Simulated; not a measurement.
**CH2ClI: interaction energy of a dimer with the counterpoise correction, by script**

How strongly do two molecules of CH2ClI bind, and how much of that is basis error? Wanted for CH2ClI: the interaction energy of a dimer with the counterpoise correction. SMILES: ClCI.

All numbers are computed with an electronic-structure code through its Python package. Level of theory: PBE0/def2-SVP.

### Step 1. The structure

Bond lengths: Cl1–C2 1.742 Å, C2–I3 2.069 Å, C2–H4 1.130 Å, C2–H5 1.108 Å. Angles: Cl1–C2–I3 106.3°, Cl1–C2–H4 111.8°, Cl1–C2–H5 108.9°, I3–C2–H4 109.2°, I3–C2–H5 111.8°, H4–C2–H5 108.8°.

The script holds or builds the structure itself.

### Step 2. Script

ch2cli_dimer.py reads:

```python
import dft

BASIS = "def2-SVP"
FUNCTIONAL = "PBE0"

FIRST = [
    ("Cl", (-1.3969, 0.1117, 0.9207)),
    ("C", (-0.0405, 0.0988, -0.173)),
    ("I", (1.4545, -0.9799, 0.767)),
    ("H", (0.334, 1.1429, -0.3889)),
    ("H", (-0.3512, -0.3737, -1.1257)),
]
SECOND = [
    ("Cl", (6.5758, 2.0579, 2.0396)),
    ("C", (5.8257, 1.703, 0.5074)),
    ("I", (4.3829, 0.2683, 0.8845)),
    ("H", (6.5696, 1.295, -0.2391)),
    ("H", (5.3834, 2.6333, 0.0995)),
]

def energy(atoms, ghosts=()):
    molecule = dft.Crystal.molecule()
    for symbol, xyz in atoms:
        molecule = molecule.atom(symbol, xyz)
    calc = (
        molecule.calculation()
        .basis(gaussian=BASIS)
        .functional(FUNCTIONAL)
    )
    deck = calc.input()
    if ghosts:
        deck = deck.set(dft.key.basis.gaussian.ghost_atoms, [{"symbol": s, "position_ang": list(xyz)} for s, xyz in ghosts])
    return dft.Session.from_dict(deck).plan().execute().report["free_energy_ev"]

both = energy(FIRST + SECOND)
alone = energy(FIRST) + energy(SECOND)
ghosted = energy(FIRST, SECOND) + energy(SECOND, FIRST)
print(f"dimer {both:.6f} eV")
print(f"interaction, uncorrected   {96.485332 * (both - alone):8.3f} kJ/mol")
print(f"interaction, counterpoise  {96.485332 * (both - ghosted):8.3f} kJ/mol")
print(f"basis-set superposition    {96.485332 * (alone - ghosted):8.3f} kJ/mol")
```

### Step 3. The input behind the calls

The engine receives this input (first run):

```yaml
crystal:
  periodic: [false, false, false]
  atoms:
    - { symbol: Cl, position_ang: [-1.3969, 0.1117, 0.9207] }
    - { symbol: C, position_ang: [-0.0405, 0.0988, -0.173] }
    - { symbol: I, position_ang: [1.4545, -0.9799, 0.767] }
    - { symbol: H, position_ang: [0.334, 1.1429, -0.3889] }
    - { symbol: H, position_ang: [-0.3512, -0.3737, -1.1257] }
    - { symbol: Cl, position_ang: [6.5758, 2.0579, 2.0396] }
    - { symbol: C, position_ang: [5.8257, 1.703, 0.5074] }
    - { symbol: I, position_ang: [4.3829, 0.2683, 0.8845] }
    - { symbol: H, position_ang: [6.5696, 1.295, -0.2391] }
    - { symbol: H, position_ang: [5.3834, 2.6333, 0.0995] }
basis:
  gaussian:
    orbitals: def2-SVP
hamiltonian:
  xc: pbe0
```

### Step 4. Launch

Started as:

```
> python ch2cli_dimer.py
```

Log:

```text
dimer -43365.274833 eV
interaction, uncorrected     39.624 kJ/mol
interaction, counterpoise    41.023 kJ/mol
basis-set superposition       1.399 kJ/mol
```

It took 20 s on 1 thread of Arm Neoverse V2, shared host; peak memory 0.45 GiB.

### Step 5. What changed from run to run

The engine's inputs for some of the other runs:

Run 2, against run 1:

```diff
@@ -9,5 +8,0 @@
-    - { symbol: Cl, position_ang: [6.5758, 2.0579, 2.0396] }
-    - { symbol: C, position_ang: [5.8257, 1.703, 0.5074] }
-    - { symbol: I, position_ang: [4.3829, 0.2683, 0.8845] }
-    - { symbol: H, position_ang: [6.5696, 1.295, -0.2391] }
-    - { symbol: H, position_ang: [5.3834, 2.6333, 0.0995] }
```

Run 3, against run 1:

```diff
@@ -4,5 +3,0 @@
-    - { symbol: Cl, position_ang: [-1.3969, 0.1117, 0.9207] }
-    - { symbol: C, position_ang: [-0.0405, 0.0988, -0.173] }
-    - { symbol: I, position_ang: [1.4545, -0.9799, 0.767] }
-    - { symbol: H, position_ang: [0.334, 1.1429, -0.3889] }
-    - { symbol: H, position_ang: [-0.3512, -0.3737, -1.1257] }
```

Run 4, against run 1:

```diff
@@ -9,5 +8,0 @@
-    - { symbol: Cl, position_ang: [6.5758, 2.0579, 2.0396] }
-    - { symbol: C, position_ang: [5.8257, 1.703, 0.5074] }
-    - { symbol: I, position_ang: [4.3829, 0.2683, 0.8845] }
-    - { symbol: H, position_ang: [6.5696, 1.295, -0.2391] }
-    - { symbol: H, position_ang: [5.3834, 2.6333, 0.0995] }
@@ -16,0 +12,6 @@
+    ghost_atoms:
+      - { symbol: Cl, position_ang: [6.5758, 2.0579, 2.0396] }
+      - { symbol: C, position_ang: [5.8257, 1.703, 0.5074] }
+      - { symbol: I, position_ang: [4.3829, 0.2683, 0.8845] }
+      - { symbol: H, position_ang: [6.5696, 1.295, -0.2391] }
+      - { symbol: H, position_ang: [5.3834, 2.6333, 0.0995] }
```

Lines on the test bed's own set-up are left out of the output.

### Step 6. The runs side by side

The 5 runs, in the order started:

| run | system | ghost atoms | energy (eV) | SCF cycles | CPU time (s) |
| --- | --- | --- | --- | --- | --- |
| 1 | C2H4Cl2I2 | not set | -43365.2748 | 17 | 8.2 |
| 2 | CH2ClI | not set | -21682.8428 | 16 | 1.9 |
| 3 | CH2ClI | not set | -21682.8427 | 16 | 1.9 |
| 4 | CH2ClI | a list of 5 | -21682.8502 | 15 | 3.9 |
| 5 | CH2ClI | a list of 5 | -21682.8498 | 15 | 3.9 |

Totals carry meaning only in balanced differences at one level of theory.

### Step 7. Results

| quantity | value |
| --- | --- |
| interaction energy, uncorrected | 39.624 kJ/mol |
| interaction energy, counterpoise | 41.023 kJ/mol |
| runs compared | 5 |

What this shows: The pair is unbound at this geometry and level. Uncorrected it is 39.624 kJ/mol, with the counterpoise correction 41.023 kJ/mol; the difference, 1.40 kJ/mol, is the superposition error. The pose is repulsive. Reading the output:
- The dimer is a generated trial pose of unrelaxed monomers, not a minimum, so the figure is no binding energy, and the basis set is small.
- def2 sets replace the cores of elements past krypton by effective core potentials.
- This level lacks the dispersion part of the attraction (electrostatics and induction are there), which can decide the sign where the interaction is weak.
